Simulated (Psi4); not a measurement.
# PBE0/6-31G(d) (spherical functions) run of GaBH3ClO (SMILES O[B](Cl)[GaH2])

What is the vertical ionisation energy of GaBH3ClO at PBE0/6-31G* (spherical functions)? 

The calculation is run with Psi4 1.11.

### 1 Starting point

The species is GaBH3ClO (7 atoms), meant as a singlet with charge 0. As SMILES, `O[B](Cl)[GaH2]`. The shape is that of a PBE0-D4/def2-TZVP optimisation. This is one conformer, not always the lowest.

Bond lengths: O1–B2 1.344 Å, B2–Cl3 1.789 Å, B2–Ga4 2.095 Å, O1–H5 0.965 Å, Ga4–H6 1.572 Å, Ga4–H7 1.572 Å. Angles: O1–B2–Cl3 118.4°, O1–B2–Ga4 123.4°, Cl3–B2–Ga4 118.3°, B2–O1–H5 114.1°, B2–Ga4–H6 121.3°, B2–Ga4–H7 121.3°, H6–Ga4–H7 117.4°.

### 2 The energy at PBE0/6-31G(d) (spherical functions)

Input file run_ase.py:

```python
import numpy as np
from ase.calculators.psi4 import Psi4
from ase import Atoms

mol = Atoms(['O', 'B', 'Cl', 'Ga', 'H', 'H', 'H'], positions=[
    [-0.845500, -1.229100, 0.927100],
    [-0.031900, -0.664900, 0.017900],
    [0.899000, -1.736200, -1.070500],
    [0.202400, 1.406200, -0.190800],
    [-0.850900, -2.194300, 0.905900],
    [-0.691300, 2.232500, -1.186100],
    [1.318000, 2.185900, 0.596500],
])
calc = Psi4(atoms=mol, method='pbe0', basis='6-31G*', memory='2200MB', num_threads=1, charge=0, multiplicity=1, label='calc')
calc.psi4.set_options({'puream': True, 'e_convergence': 1e-09, 'd_convergence': 1e-08, 'scf_type': 'pk', 'dft_radial_points': 99, 'dft_spherical_points': 590})
mol.calc = calc

print(f'energy: {mol.get_potential_energy():.6f} eV')
```

Command:

```console
$ python run_ase.py
```

calc.dat:

```text
[...]
  Running in c1 symmetry.
[...]
  Nuclear repulsion =  275.852652829301860
[...]
  Multiplicity = 1
[...]
  Nalpha       = 32
  Nbeta        = 32
[...]
    Number of basis functions: 84
[...]
   @RKS iter   1: -2484.12330613292033   -1.65896e+00   3.55116e-02 ADIIS/DIIS
[...]
   @RKS iter  13: -2486.17047330136984   -9.09495e-13   6.11449e-09 DIIS
[...]
    Orbital Energies [Eh]
    ---------------------
    Doubly Occupied:
       1A   -372.902482     2A   -101.698847     3A    -46.080861
       4A    -40.798604     5A    -40.794694     6A    -40.794466
       7A    -19.266455     8A     -9.530993     9A     -7.263181
      10A     -7.258414    11A     -7.257422    12A     -6.856675
      13A     -5.582308    14A     -3.854837    15A     -3.843621
      16A     -3.842648    17A     -1.087513    18A     -0.860883
      19A     -0.859412    20A     -0.855407    21A     -0.853859
      22A     -0.849992    23A     -0.848073    24A     -0.607917
      25A     -0.492518    26A     -0.468551    27A     -0.415129
      28A     -0.412054    29A     -0.346531    30A     -0.345723
      31A     -0.310950    32A     -0.279852
[...]
  @RKS Final Energy: -2486.17047330136984
   => Energetics <=
    Nuclear Repulsion Energy =            275.8526528293018600
    One-Electron Energy =               -4007.1322681634692344
    Two-Electron Energy =                1333.1368608297407263
    DFT Exchange-Correlation Energy =     -88.0277187969431907
    Empirical Dispersion Energy =           0.0000000000000000
    VV10 Nonlocal Energy =                  0.0000000000000000
    Total Energy =                      -2486.1704733013698387
[...]
 Multipole Moments:
 ------------------------------------------------------------------------------------
     Multipole            Electronic (a.u.)      Nuclear  (a.u.)        Total (a.u.)
 ------------------------------------------------------------------------------------
 L = 1.  Multiply by 2.5417464519 to convert [e a0] to [Debye]
 Dipole X            :          0.7457786           -1.0240106           -0.2782320
 Dipole Y            :          3.9385412           -4.4198564           -0.4813152
 Dipole Z            :         -0.7372593            1.0399872            0.3027279
 Magnitude           :                                                    0.6330257
[...]
```

Standard output:

```text
energy: -67652.144471 eV
```

It took 11 s on 1 thread of Intel Xeon 6975P-C (Granite Rapids), shared host; peak memory 1.1 GiB.

### 3 The doublet cation: energy and gradient at UPBE0/6-31G(d) (spherical functions)

Input file bclgah3o.in:

```
memory 2200 MB

molecule {
  1 2
  O     -0.845500    -1.229100     0.927100
  B     -0.031900    -0.664900     0.017900
  Cl     0.899000    -1.736200    -1.070500
  Ga     0.202400     1.406200    -0.190800
  H     -0.850900    -2.194300     0.905900
  H     -0.691300     2.232500    -1.186100
  H      1.318000     2.185900     0.596500
  symmetry c1
}

set reference uks
set puream true
set e_convergence 1e-09
set d_convergence 1e-08
set scf_type pk
set dft_radial_points 99
set dft_spherical_points 590
set maxiter 100

e, wfn = gradient("pbe0/6-31G*", return_wfn=True)
oeprop(wfn, "MAYER_INDICES", "WIBERG_LOWDIN_INDICES", "QUADRUPOLE", title="PBE0")
print_variables()
```

Command:

```console
$ psi4 -n 1 bclgah3o.in bclgah3o.out
```

bclgah3o.out:

```text
[...]
  Running in c1 symmetry.
[...]
  Nuclear repulsion =  275.852652829301860
[...]
  Multiplicity = 2
[...]
  Nalpha       = 32
  Nbeta        = 31
[...]
    Number of basis functions: 84
[...]
   @UKS iter   1: -2483.65956131132270   -1.19521e+00   3.56149e-02 DIIS/ADIIS
[...]
   @UKS iter  17: -2485.81221680300587   -8.64020e-12   9.69944e-09 DIIS
[...]
   @S^2 Observed:                7.553066513E-01
[...]
  @UKS Final Energy: -2485.81221680300587
   => Energetics <=
    Nuclear Repulsion Energy =            275.8526528293018600
    One-Electron Energy =               -3991.7338384523413879
    Two-Electron Energy =                1317.8391455872376810
    DFT Exchange-Correlation Energy =     -87.7701767672041484
    Empirical Dispersion Energy =           0.0000000000000000
    VV10 Nonlocal Energy =                  0.0000000000000000
    Total Energy =                      -2485.8122168030058674
[...]
  -Total Gradient:
     Atom            X                  Y                   Z
    ------   -----------------  -----------------  -----------------
       1       -0.015636263939    -0.043425552489     0.016562932508
       2        0.012685044330     0.091700835143    -0.011872275418
       3        0.003943084348    -0.031849751415    -0.005386496636
       4       -0.007478829554    -0.048018716522     0.007166040060
       5        0.002718178654     0.008216146029    -0.002851006080
       6        0.008583772658     0.011521893043     0.004123112753
       7       -0.004810973201     0.011855700114    -0.007746706889
[...]
 Multipole Moments:
 ------------------------------------------------------------------------------------
     Multipole            Electronic (a.u.)      Nuclear  (a.u.)        Total (a.u.)
 ------------------------------------------------------------------------------------
 L = 1.  Multiply by 2.5417464519 to convert [e a0] to [Debye]
 Dipole X            :          0.7972150           -1.0240106           -0.2267956
 Dipole Y            :          4.1798744           -4.4198564           -0.2399820
 Dipole Z            :         -0.7888177            1.0399872            0.2511695
 Magnitude           :                                                    0.4148659
 L = 2.  Multiply by 1.3450342976 to convert [e a0^2] to [Debye ang]
 Quadrupole XX       :       -100.1717437           72.9664168          -27.2053269
 Quadrupole XY       :         25.5323019          -24.1931208            1.3391811
[...]
```

It took 22 s on 1 thread of Intel Xeon 6975P-C (Granite Rapids), shared host; peak memory 1 GiB.

### 4 Outcome

At PBE0/6-31G* (spherical functions):

```
                                          quantity           value
                    singlet GaBH3ClO: total energy  -2486.17047 Eh
                   singlet GaBH3ClO: dipole moment          1.61 D
                     singlet GaBH3ClO: HOMO energy        -7.62 eV
                     singlet GaBH3ClO: LUMO energy        -1.71 eV
                   singlet GaBH3ClO: HOMO–LUMO gap         5.91 eV
                      doublet cation: total energy  -2485.81222 Eh
doublet cation: HOMO energy (highest over α and β)       -14.19 eV
 doublet cation: LUMO energy (lowest over α and β)       -11.85 eV
                              doublet cation: ⟨S²⟩           0.755
          doublet cation: largest force on an atom      4.799 eV/Å
vertical ionisation energy (to the doublet cation)        9.749 eV
```

Removing an electron at fixed nuclei costs 9.75 eV (941 kJ/mol). The negative HOMO energy of the first species, 7.62 eV, lies 2.13 eV below that difference.
